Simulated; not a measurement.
# ZrAs2: the cost of one run

Program: an electronic-structure code. Level of theory: DFT PBE, scalar-relativistic, plane waves, PAW. These are calculated values, not measurements.

1 further run of the same task is left out (set aside as unsound or not needed).

### 1 The starting structure

It takes space group Pnma (No. 62, orthorhombic). The conventional cell has a = 6.846 Å, b = 3.717 Å, c = 9.122 Å, α = 90.00°, β = 90.00°, γ = 90.00°. Zr (site symmetry m) is surrounded by 9 As at 2.80 to 2.99 Å. Around As (site symmetry m) lie 5 Zr at 2.83 to 2.99 Å and 2 As at 2.92 Å. Around As (site symmetry m) lie 4 As at 2.60 to 2.92 Å and 4 Zr at 2.80 to 2.90 Å.

Structure file:

```cif
data_structure
_symmetry_space_group_name_H-M 'P 1'
_symmetry_Int_Tables_number 1
_cell_length_a 6.8459
_cell_length_b 3.7174
_cell_length_c 9.1222
_cell_angle_alpha 90.000
_cell_angle_beta 90.000
_cell_angle_gamma 90.000
_cell_volume 232.15
loop_
_atom_site_label
_atom_site_type_symbol
_atom_site_fract_x
_atom_site_fract_y
_atom_site_fract_z
_atom_site_occupancy
Zr1 Zr 0.77208 0.75000 0.83796 1
Zr2 Zr 0.22792 0.25000 0.16204 1
Zr3 Zr 0.72792 0.25000 0.33796 1
Zr4 Zr 0.27208 0.75000 0.66204 1
As1 As 0.91739 0.75000 0.14742 1
As2 As 0.08261 0.25000 0.85258 1
As3 As 0.58261 0.25000 0.64742 1
As4 As 0.41739 0.75000 0.35258 1
As5 As 0.87991 0.75000 0.54240 1
As6 As 0.12009 0.25000 0.45760 1
As7 As 0.62009 0.25000 0.04240 1
As8 As 0.37991 0.75000 0.95760 1
```

It is the result of an earlier relaxation at this level (volume 19.35 Å³/atom; gap on the mesh: none (metal)).

### 2 Static run: bands, density of states and charges

The input, input.yaml:

```yaml
crystal:
  lattice:
    - [6.845867053, 0.0, 0.0]
    - [0.0, 3.717438622, 0.0]
    - [0.0, 0.0, 9.1221567149]
  atoms:
    - { symbol: Zr, position: [0.7720755337, 0.75, 0.8379561782] }
    - { symbol: Zr, position: [0.2279244663, 0.25, 0.1620438218] }
    - { symbol: Zr, position: [0.7279244663, 0.25, 0.3379561782] }
    - { symbol: Zr, position: [0.2720755337, 0.75, 0.6620438218] }
    - { symbol: As, position: [0.9173880639, 0.75, 0.1474185701] }
    - { symbol: As, position: [0.0826119361, 0.25, 0.8525814299] }
    - { symbol: As, position: [0.5826119361, 0.25, 0.6474185701] }
    - { symbol: As, position: [0.4173880639, 0.75, 0.3525814299] }
    - { symbol: As, position: [0.8799053569, 0.75, 0.5424031035] }
    - { symbol: As, position: [0.1200946431, 0.25, 0.4575968965] }
    - { symbol: As, position: [0.6200946431, 0.25, 0.0424031035] }
    - { symbol: As, position: [0.3799053569, 0.75, 0.9575968965] }
basis:
  ecutwfc: 420
kpoints:
  mp_grid: { grid: [6, 10, 4] }
  band_path:
    path:
      - [[0.0, 0.0, 0.0], [0.5, 0.0, 0.0], [0.5, 0.5, 0.0], [0.0, 0.5, 0.0], [0.0, 0.0, 0.0], [0.0, 0.0, 0.5], [0.5, 0.0, 0.5], [0.5, 0.5, 0.5], [0.0, 0.5, 0.5], [0.0, 0.0, 0.5]]
      - [[0.5, 0.0, 0.0], [0.5, 0.0, 0.5]]
      - [[0.0, 0.5, 0.0], [0.0, 0.5, 0.5]]
      - [[0.5, 0.5, 0.0], [0.5, 0.5, 0.5]]
    npoints: 10
hamiltonian:
  xc: pbe
scf:
  occupations: { method: gaussian, width: 0.1 }
  n_extra_bands: 30
output:
  forces: true
  stress: true
  eigenvalues: true
  populations: true
  dos: { projected: true, de: 0.02, nscf_kmesh: { grid: [9, 15, 6] } }
  bader: false
  write_density: true
  write_potential: true
  elf: true
  volumetric_format: npy
```

Started as:

```
> dft run input.yaml --threads 8 --pin off --max-ram 22528MiB --backend cpu --events-out ev --progress --plain --runs-dir out
```

**Question.** How long does this run take on 8 threads of Intel Xeon at 2.10GHz (Emerald Rapids), shared host, and how much memory does it need?

About 85 s, with a peak of 3.2 GiB.
